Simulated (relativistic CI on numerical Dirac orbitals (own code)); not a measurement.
# Ions of tennessine: ground levels and radial parameters

Each member is run with a single configuration, to see the trend of ground level, magnetic moment, spin-orbit coupling and shell size.

Program: relativistic CI on numerical Dirac orbitals (own code) version 3. Level of theory: Dirac-Coulomb-Breit CI, KLI orbitals optimised for each configuration, model QED (radiative potential, 1s self-energy scaled to tabulated hydrogen-like ionisation energies), valence Slater integrals scaled by 0.9. These are calculated values, not measurements, unless marked.

### 1 Starting point

* members: Ts⁴¹⁺ [Xe] 4f14 5d8, Ts⁴²⁺ [Xe] 4f14 5d7, Ts⁴³⁺ [Xe] 4f14 5d6, Ts⁴⁴⁺ [Xe] 4f14 5d5, Ts⁴⁵⁺ [Xe] 4f14 5d4, Ts⁴⁶⁺ [Xe] 4f14 5d3, Ts⁴⁷⁺ [Xe] 4f14 5d2, Ts⁴⁸⁺ [Xe] 4f14 5d
* Slater scale: 0.9

### 2 Ts⁴¹⁺, [Xe] 4f14 5d8

Settings of the run:

```ini
atom Ts  Z=117  charge=41  electrons=76
nucleus A=294  rms_radius_fm=6.1289
hamiltonian dirac-coulomb  breit=on  qed=on  c_scale=1
orbitals kli  potential=per-configuration
slater_scale 0.9
correlation none
mixing on
configurations
  [Xe] 4f14 5d8
end
```

On the command line:

```
> python run_levels.py task.json out
```

task.json lists these runs, among others, and the program works through them in turn.

The program writes no log. Results of the run, from its result record (rounded, main fields):

```text
status: converged
levels [i, E_cm, J2, conf, term, w_term, jj, w_jj, g, tau_s]:
  - [0, 0, 8, "5d8", "3F", 0.8349, "5d5/2^4", 0.998, 1.204, "-"]
  - [1, 22567.807, 4, "5d8", "1D", 0.4833, "5d5/2^4", 0.9997, 1.187, 89.76]
  - [2, 77660.89, 0, "5d8", "1S", 0.5454, "5d5/2^4", 0.997, "-", 0.246]
  - [3, 392629.42, 6, "5d8", "3F", 1, "5d3/2^3 5d5/2^5", 1, 1.078, 7.139e-07]
  - [4, 418026.67, 4, "5d8", "3P", 0.5063, "5d3/2^3 5d5/2^5", 0.9985, 1.155, 1.228e-06]
  - [5, 428786.91, 2, "5d8", "3P", 1, "5d3/2^3 5d5/2^5", 1, 1.497, 9.98e-07]
  - [6, 432622, 8, "5d8", "1G", 0.8349, "5d3/2^3 5d5/2^5", 0.998, 1.036, 2.652e-06]
  - [7, 805877.86, 4, "5d8", "3F", 0.6379, "5d3/2^2 5d5/2^6", 0.9986, 0.8101, 4.702e-07]
lines, the strongest and those to the lowest levels [upper, lower, type, S_au, A_per_s, branching]:
  - [3, 0, "M1", 5.553, 1.295e+06, 0.9246]
  - [4, 1, "M1", 2.403, 8.018e+05, 0.9846]
  - [5, 1, "M1", 1.075, 6.478e+05, 0.6465]
  - [5, 2, "M1", 0.8956, 3.486e+05, 0.3479]
  - [6, 0, "M1", 1.525, 3.702e+05, 0.9817]
n_levels_all: 9
total_energy [Ha]: -52503.642254
configurations [conf, odd, states, E_av_cm, breit_Ha, qed_Ha, corr_Ha]:
  - ["5d8", 0, 45, 335739, 95.04, 66.45, "-"]
radial 5d8 [Ha, bohr]: {"<r^-3>(5d)": 346.71, "<r^1>(5d)": 0.49091, "<r^2>(5d)": 0.27151, "<r^4>(5d)": 0.10211, "F2(5d,5d)": 0.95629, "F4(5d,5d)": 0.66296, "zeta(5d)": 0.73132}
```

Wall time 0.12 s (1 thread, shared host).

### 3 Ts⁴²⁺, [Xe] 4f14 5d7

Settings of the run:

```ini
atom Ts  Z=117  charge=42  electrons=75
nucleus A=294  rms_radius_fm=6.1289
hamiltonian dirac-coulomb  breit=on  qed=on  c_scale=1
orbitals kli  potential=per-configuration
slater_scale 0.9
correlation none
mixing on
configurations
  [Xe] 4f14 5d7
end
```

Main fields:

```text
status: converged
levels [i, E_cm, J2, conf, term, w_term, jj, w_jj, g, tau_s]:
  - [0, 0, 9, "5d7", "4F", 0.5294, "5d5/2^3", 0.9974, 1.209, "-"]
  - [1, 32803.067, 3, "5d7", "2P", 0.4894, "5d5/2^3", 0.9976, 1.206, "-"]
  - [2, 54898.234, 5, "5d7", "2D", 0.5265, "5d5/2^3", 0.9936, 1.209, 0.6754]
  - [3, 395072.13, 7, "5d7", "4F", 0.8154, "5d3/2^3 5d5/2^4", 0.998, 1.173, 6.372e-07]
  - [4, 413750.09, 9, "5d7", "4F", 0.4036, "5d3/2^3 5d5/2^4", 0.9965, 1.12, 1.153e-06]
  - [5, 420785.25, 3, "5d7", "4P", 0.3782, "5d3/2^3 5d5/2^4", 0.9988, 1.054, 6.778e-07]
  - [6, 427219.26, 5, "5d7", "4P", 0.5639, "5d3/2^3 5d5/2^4", 0.9951, 1.375, 1.151e-06]
  - [7, 430557.9, 1, "5d7", "2P", 0.5118, "5d3/2^3 5d5/2^4", 0.9995, 1.64, 9.545e-07]
lines, the strongest and those to the lowest levels [upper, lower, type, S_au, A_per_s, branching]:
  - [3, 0, "M1", 6.787, 1.411e+06, 0.8991]
  - [4, 0, "M1", 4.515, 8.627e+05, 0.9948]
  - [5, 1, "M1", 1.756, 6.914e+05, 0.4686]
  - [5, 2, "M1", 2.368, 7.82e+05, 0.53]
  - [6, 2, "M1", 1.883, 4.369e+05, 0.503]
n_levels_all: 19
total_energy [Ha]: -52445.861249
configurations [conf, odd, states, E_av_cm, breit_Ha, qed_Ha, corr_Ha]:
  - ["5d7", 0, 120, 516346, 94.99, 66.45, "-"]
radial 5d7 [Ha, bohr]: {"<r^-3>(5d)": 351.58, "<r^1>(5d)": 0.48822, "<r^2>(5d)": 0.26857, "<r^4>(5d)": 0.099814, "F2(5d,5d)": 0.96087, "F4(5d,5d)": 0.6663, "zeta(5d)": 0.74147}
```

Wall time 0.12 s (1 thread, shared host).

### 4 Ts⁴³⁺, [Xe] 4f14 5d6

Settings of the run:

```ini
atom Ts  Z=117  charge=43  electrons=74
nucleus A=294  rms_radius_fm=6.1289
hamiltonian dirac-coulomb  breit=on  qed=on  c_scale=1
orbitals kli  potential=per-configuration
slater_scale 0.9
correlation none
mixing on
configurations
  [Xe] 4f14 5d6
end
```

Main fields:

```text
status: converged
levels [i, E_cm, J2, conf, term, w_term, jj, w_jj, g, tau_s]:
  - [0, 0, 8, "5d6", "3F", 0.4255, "5d5/2^2", 0.9957, 1.216, "-"]
  - [1, 21116.614, 4, "5d6", "3P", 0.3568, "5d5/2^2", 0.994, 1.23, 141]
  - [2, 74545.347, 0, "5d6", "3P", 0.5907, "5d5/2^2", 0.9851, "-", 0.3533]
  - [3, 389234.88, 6, "5d6", "5D", 0.5384, "5d3/2^3 5d5/2^3", 0.9944, 1.312, 6.88e-07]
  - [4, 391134.83, 8, "5d6", "5D", 0.4666, "5d3/2^3 5d5/2^3", 0.9942, 1.192, 7.917e-07]
  - [5, 402306.35, 2, "5d6", "5D", 0.4038, "5d3/2^3 5d5/2^3", 0.995, 1.217, 5.917e-07]
  - [6, 415154.23, 10, "5d6", "3G", 0.6263, "5d3/2^3 5d5/2^3", 0.9998, 1.133, 3.53e-06]
  - [7, 417140.2, 12, "5d6", "3H", 0.6291, "5d3/2^3 5d5/2^3", 0.9991, 1.1, 0.001454]
lines, the strongest and those to the lowest levels [upper, lower, type, S_au, A_per_s, branching]:
  - [3, 0, "M1", 4.645, 1.055e+06, 0.7262]
  - [3, 1, "M1", 2.052, 3.945e+05, 0.2714]
  - [4, 0, "M1", 7.035, 1.262e+06, 0.9988]
  - [5, 1, "M1", 2.925, 1.457e+06, 0.8621]
  - [6, 0, "M1", 1.585, 2.781e+05, 0.9816]
n_levels_all: 34
total_energy [Ha]: -52386.299888
configurations [conf, odd, states, E_av_cm, breit_Ha, qed_Ha, corr_Ha]:
  - ["5d6", 0, 210, 680938, 94.94, 66.45, "-"]
radial 5d6 [Ha, bohr]: {"<r^-3>(5d)": 356.5, "<r^1>(5d)": 0.48557, "<r^2>(5d)": 0.26568, "<r^4>(5d)": 0.097597, "F2(5d,5d)": 0.96542, "F4(5d,5d)": 0.66962, "zeta(5d)": 0.75167}
```

Wall time 0.12 s (1 thread, shared host).

### 5 Ts⁴⁴⁺, [Xe] 4f14 5d5

Settings of the run:

```ini
atom Ts  Z=117  charge=44  electrons=73
nucleus A=294  rms_radius_fm=6.1289
hamiltonian dirac-coulomb  breit=on  qed=on  c_scale=1
orbitals kli  potential=per-configuration
slater_scale 0.9
correlation none
mixing on
configurations
  [Xe] 4f14 5d5
end
```

Main fields:

```text
status: converged
levels [i, E_cm, J2, conf, term, w_term, jj, w_jj, g, tau_s]:
  - [0, 0, 5, "5d5", "2D", 0.2803, "5d5/2", 0.9942, 1.229, "-"]
  - [1, 377854.85, 5, "5d5", "6S", 0.2905, "5d3/2^3 5d5/2^2", 0.9894, 1.321, 6.445e-07]
  - [2, 409332.17, 7, "5d5", "4G", 0.2879, "5d3/2^3 5d5/2^2", 0.9988, 1.175, 1.453e-06]
  - [3, 413731.37, 3, "5d5", "4D", 0.3705, "5d3/2^3 5d5/2^2", 0.9975, 1.115, 7.225e-07]
  - [4, 416272.34, 11, "5d5", "2H", 0.474, "5d3/2^3 5d5/2^2", 0.9984, 1.094, 3.809e+06]
  - [5, 430127.51, 9, "5d5", "2G", 0.3745, "5d3/2^3 5d5/2^2", 0.9956, 1.131, 0.0003003]
  - [6, 440732.94, 5, "5d5", "2D", 0.414, "5d3/2^3 5d5/2^2", 0.9913, 1.124, 3.693e-05]
  - [7, 451281.66, 7, "5d5", "2F", 0.3996, "5d3/2^3 5d5/2^2", 0.9963, 1.058, 3.904e-05]
lines, the strongest and those to the lowest levels [upper, lower, type, S_au, A_per_s, branching]:
  - [1, 0, "M1", 6.393, 1.55e+06, 0.9993]
  - [2, 0, "M1", 2.956, 6.837e+05, 0.9937]
  - [3, 0, "M1", 2.898, 1.384e+06, 1]
  - [6, 0, "M1", 0.03453, 1.329e+04, 0.4908]
  - [6, 0, "E2", 0.03984, 1.237e+04, 0.4568]
n_levels_all: 37
total_energy [Ha]: -52325.035341
configurations [conf, odd, states, E_av_cm, breit_Ha, qed_Ha, corr_Ha]:
  - ["5d5", 0, 252, 849431, 94.89, 66.46, "-"]
radial 5d5 [Ha, bohr]: {"<r^-3>(5d)": 361.45, "<r^1>(5d)": 0.48294, "<r^2>(5d)": 0.26285, "<r^4>(5d)": 0.095449, "F2(5d,5d)": 0.96995, "F4(5d,5d)": 0.6729, "zeta(5d)": 0.76192}
```

Wall time 0.12 s (1 thread, shared host).

### 6 Ts⁴⁵⁺, [Xe] 4f14 5d4

Settings of the run:

```ini
atom Ts  Z=117  charge=45  electrons=72
nucleus A=294  rms_radius_fm=6.1289
hamiltonian dirac-coulomb  breit=on  qed=on  c_scale=1
orbitals kli  potential=per-configuration
slater_scale 0.9
correlation none
mixing on
configurations
  [Xe] 4f14 5d4
end
```

Main fields:

```text
status: converged
levels [i, E_cm, J2, conf, term, w_term, jj, w_jj, g, tau_s]:
  - [0, 0, 0, "5d4", "3P", 0.6167, "5d3/2^4", 0.9974, "-", "-"]
  - [1, 395768.55, 2, "5d4", "5D", 0.5246, "5d3/2^3 5d5/2", 0.9978, 1.496, 7.109e-07]
  - [2, 431731, 8, "5d4", "3F", 0.2699, "5d3/2^3 5d5/2", 0.9975, 1.053, "-"]
  - [3, 441336.74, 4, "5d4", "5D", 0.2262, "5d3/2^3 5d5/2", 0.9905, 1.171, 0.0001099]
  - [4, 449042.45, 6, "5d4", "3F", 0.321, "5d3/2^3 5d5/2", 0.993, 1.092, 0.02669]
  - [5, 814345.22, 4, "5d4", "5D", 0.6151, "5d3/2^2 5d5/2^2", 0.9927, 1.353, 4.364e-07]
  - [6, 816187.61, 0, "5d4", "5D", 0.6802, "5d3/2^2 5d5/2^2", 0.996, "-", 3.386e-07]
  - [7, 827058.49, 8, "5d4", "3H", 0.4071, "5d3/2^2 5d5/2^2", 0.997, 1.134, 7.064e-07]
lines, the strongest and those to the lowest levels [upper, lower, type, S_au, A_per_s, branching]:
  - [1, 0, "M1", 2.524, 1.407e+06, 1]
  - [3, 0, "E2", 0.02182, 8182, 0.8992]
  - [3, 1, "M1", 1.797, 917.4, 0.1008]
  - [4, 2, "M1", 1.675, 33.49, 0.894]
  - [5, 1, "M1", 4.743, 1.877e+06, 0.8189]
n_levels_all: 34
total_energy [Ha]: -52262.110781
configurations [conf, odd, states, E_av_cm, breit_Ha, qed_Ha, corr_Ha]:
  - ["5d4", 0, 210, 1.03427e+06, 94.84, 66.46, "-"]
radial 5d4 [Ha, bohr]: {"<r^-3>(5d)": 366.45, "<r^1>(5d)": 0.48034, "<r^2>(5d)": 0.26006, "<r^4>(5d)": 0.093366, "F2(5d,5d)": 0.97445, "F4(5d,5d)": 0.67616, "zeta(5d)": 0.77223}
```

Run time: 0.12 s. Hardware: 1 thread, shared host.

### 7 Ts⁴⁶⁺, [Xe] 4f14 5d3

Settings of the run:

```ini
atom Ts  Z=117  charge=46  electrons=71
nucleus A=294  rms_radius_fm=6.1289
hamiltonian dirac-coulomb  breit=on  qed=on  c_scale=1
orbitals kli  potential=per-configuration
slater_scale 0.9
correlation none
mixing on
configurations
  [Xe] 4f14 5d3
end
```

Main fields:

```text
status: converged
levels [i, E_cm, J2, conf, term, w_term, jj, w_jj, g, tau_s]:
  - [0, 0, 3, "5d3", "2D", 0.4295, "5d3/2^3", 0.997, 0.7631, "-"]
  - [1, 403072.65, 5, "5d3", "4F", 0.7807, "5d3/2^2 5d5/2", 0.9978, 1.065, 7.22e-07]
  - [2, 417240.05, 3, "5d3", "4P", 0.3774, "5d3/2^2 5d5/2", 0.9978, 1.154, 9.327e-07]
  - [3, 432380.62, 9, "5d3", "2H", 0.5022, "5d3/2^2 5d5/2", 0.9989, 1.025, 7321]
  - [4, 433139.29, 1, "5d3", "4P", 0.5539, "5d3/2^2 5d5/2", 0.9996, 1.771, 2.453e-06]
  - [5, 433863.47, 7, "5d3", "2G", 0.5062, "5d3/2^2 5d5/2", 0.9946, 1.033, 0.0001608]
  - [6, 499542.77, 5, "5d3", "2D", 0.5249, "5d3/2^2 5d5/2", 0.9939, 1.201, 1.076e-05]
  - [7, 830086.46, 7, "5d3", "4F", 0.731, "5d3/2 5d5/2^2", 0.9976, 1.145, 4.318e-07]
lines, the strongest and those to the lowest levels [upper, lower, type, S_au, A_per_s, branching]:
  - [1, 0, "M1", 4.704, 1.385e+06, 1]
  - [2, 0, "M1", 2.182, 1.069e+06, 0.9967]
  - [4, 0, "M1", 0.3591, 3.936e+05, 0.9654]
  - [5, 0, "E2", 0.02762, 5944, 0.956]
  - [6, 0, "M1", 0.1516, 8.498e+04, 0.9141]
n_levels_all: 19
total_energy [Ha]: -52195.449988
configurations [conf, odd, states, E_av_cm, breit_Ha, qed_Ha, corr_Ha]:
  - ["5d3", 0, 120, 782732, 94.79, 66.46, "-"]
radial 5d3 [Ha, bohr]: {"<r^-3>(5d)": 371.5, "<r^1>(5d)": 0.47777, "<r^2>(5d)": 0.25732, "<r^4>(5d)": 0.091346, "F2(5d,5d)": 0.97893, "F4(5d,5d)": 0.67939, "zeta(5d)": 0.7826}
```

Run time: 0.13 s. Hardware: 1 thread, shared host.

### 8 Ts⁴⁷⁺, [Xe] 4f14 5d2

Settings of the run:

```ini
atom Ts  Z=117  charge=47  electrons=70
nucleus A=294  rms_radius_fm=6.1289
hamiltonian dirac-coulomb  breit=on  qed=on  c_scale=1
orbitals kli  potential=per-configuration
slater_scale 0.9
correlation none
mixing on
configurations
  [Xe] 4f14 5d2
end
```

Main fields:

```text
status: converged
levels [i, E_cm, J2, conf, term, w_term, jj, w_jj, g, tau_s]:
  - [0, 0, 4, "5d2", "3F", 0.7017, "5d3/2^2", 0.9989, 0.7803, "-"]
  - [1, 62116.236, 0, "5d2", "3P", 0.6488, "5d3/2^2", 0.9975, "-", 0.2076]
  - [2, 425102.84, 6, "5d2", "3F", 1, "5d3/2 5d5/2", 1, 1.078, 7.321e-07]
  - [3, 452037.96, 4, "5d2", "3P", 0.5013, "5d3/2 5d5/2", 0.9988, 1.168, 1.574e-06]
  - [4, 462295.8, 2, "5d2", "3P", 1, "5d3/2 5d5/2", 1, 1.496, 1.202e-06]
  - [5, 464295.54, 8, "5d2", "1G", 0.7591, "5d3/2 5d5/2", 0.9976, 1.055, 0.0002096]
  - [6, 872166.74, 8, "5d2", "3F", 0.7591, "5d5/2^2", 0.9976, 1.185, 5.638e-07]
  - [7, 893784.14, 4, "5d2", "1D", 0.4767, "5d5/2^2", 0.9998, 1.202, 5.474e-07]
lines, the strongest and those to the lowest levels [upper, lower, type, S_au, A_per_s, branching]:
  - [2, 0, "M1", 4.608, 1.364e+06, 0.9986]
  - [3, 0, "M1", 1.254, 6.248e+05, 0.9835]
  - [4, 0, "M1", 0.09979, 8.864e+04, 0.1066]
  - [4, 1, "M1", 1.278, 7.362e+05, 0.8849]
  - [6, 2, "M1", 5.043, 1.351e+06, 0.7615]
n_levels_all: 9
total_energy [Ha]: -52127.051381
configurations [conf, odd, states, E_av_cm, breit_Ha, qed_Ha, corr_Ha]:
  - ["5d2", 0, 45, 536378, 94.73, 66.46, "-"]
radial 5d2 [Ha, bohr]: {"<r^-3>(5d)": 376.6, "<r^1>(5d)": 0.47523, "<r^2>(5d)": 0.25462, "<r^4>(5d)": 0.089384, "F2(5d,5d)": 0.98338, "F4(5d,5d)": 0.6826, "zeta(5d)": 0.79302}
```

Wall time 0.11 s (1 thread, shared host).

### 9 Ts⁴⁸⁺, [Xe] 4f14 5d

Settings of the run:

```ini
atom Ts  Z=117  charge=48  electrons=69
nucleus A=294  rms_radius_fm=6.1289
hamiltonian dirac-coulomb  breit=on  qed=on  c_scale=1
orbitals kli  potential=per-configuration
slater_scale 0.9
correlation none
mixing on
configurations
  [Xe] 4f14 5d
end
```

Main fields:

```text
status: converged
levels [i, E_cm, J2, conf, term, w_term, jj, w_jj, g, tau_s]:
  - [0, 0, 3, "5d", "2D", 1, "5d3/2", 1, 0.7937, "-"]
  - [1, 441565.75, 5, "5d", "2D", 1, "5d5/2", 1, 1.195, 1.085e-06]
lines, the strongest and those to the lowest levels [upper, lower, type, S_au, A_per_s, branching]:
  - [1, 0, "M1", 2.363, 9.146e+05, 0.9927]
n_levels_all: 2
total_energy [Ha]: -52056.763643
configurations [conf, odd, states, E_av_cm, breit_Ha, qed_Ha, corr_Ha]:
  - ["5d", 0, 10, 264939, 94.68, 66.47, "-"]
radial 5d [Ha, bohr]: {"<r^-3>(5d)": 381.76, "<r^1>(5d)": 0.4727, "<r^2>(5d)": 0.25196, "<r^4>(5d)": 0.087476, "zeta(5d)": 0.80349}
```

It took 0.11 s on 1 thread, shared host.

### 10 The trend

```
  ion  open shell  lowest level  LS (%)      g  moment (μB)  ζ (cm⁻¹)  F² (cm⁻¹)  <r> (bohr)
Ts⁴¹⁺          5d           3F4      83  1.204         5.39    160500     209881       0.491
Ts⁴²⁺          5d         4F9/2      53  1.209         6.02    162700     210886       0.488
Ts⁴³⁺          5d      3F4 + 5D      43  1.216         5.44    165000     211886       0.486
Ts⁴⁴⁺          5d    2D5/2 + 4P      28  1.229         3.64    167200     212879       0.483
Ts⁴⁵⁺          5d           3P0      62      -         0.00    169500     213867       0.480
Ts⁴⁶⁺          5d    2D3/2 + 4F      43  0.763         1.48    171800     214849       0.478
Ts⁴⁷⁺          5d           3F2      70  0.780         1.91    174000     215828       0.475
Ts⁴⁸⁺          5d         2D3/2     100  0.794         1.54    176300          -       0.473
```

ζ, F² and <r> are unscaled and averaged over j; the moment is g√(J(J+1)) of the lowest level.

### 11 Summary of results

```
           quantity                                                                                                          value
      lowest levels  Ts⁴¹⁺ 3F4, Ts⁴²⁺ 4F9/2, Ts⁴³⁺ 3F4 + 5D, Ts⁴⁴⁺ 2D5/2 + 4P, Ts⁴⁵⁺ 3P0, Ts⁴⁶⁺ 2D3/2 + 4F, Ts⁴⁷⁺ 3F2, Ts⁴⁸⁺ 2D3/2
     largest moment                                                                                                6.02 μB (Ts⁴²⁺)
  ζ, first and last                                                                                      5d 161000, 5d 176000 cm⁻¹
<r>, first and last                                                                                        5d 0.491, 5d 0.473 bohr
```

What this shows: The 5d shell shrinks from 0.491 to 0.473 bohr as electrons are stripped. ζ rises by a factor of 1.1 along the series. The largest moment belongs to Ts⁴²⁺. Some configurations were taken from lighter ions with as many electrons.
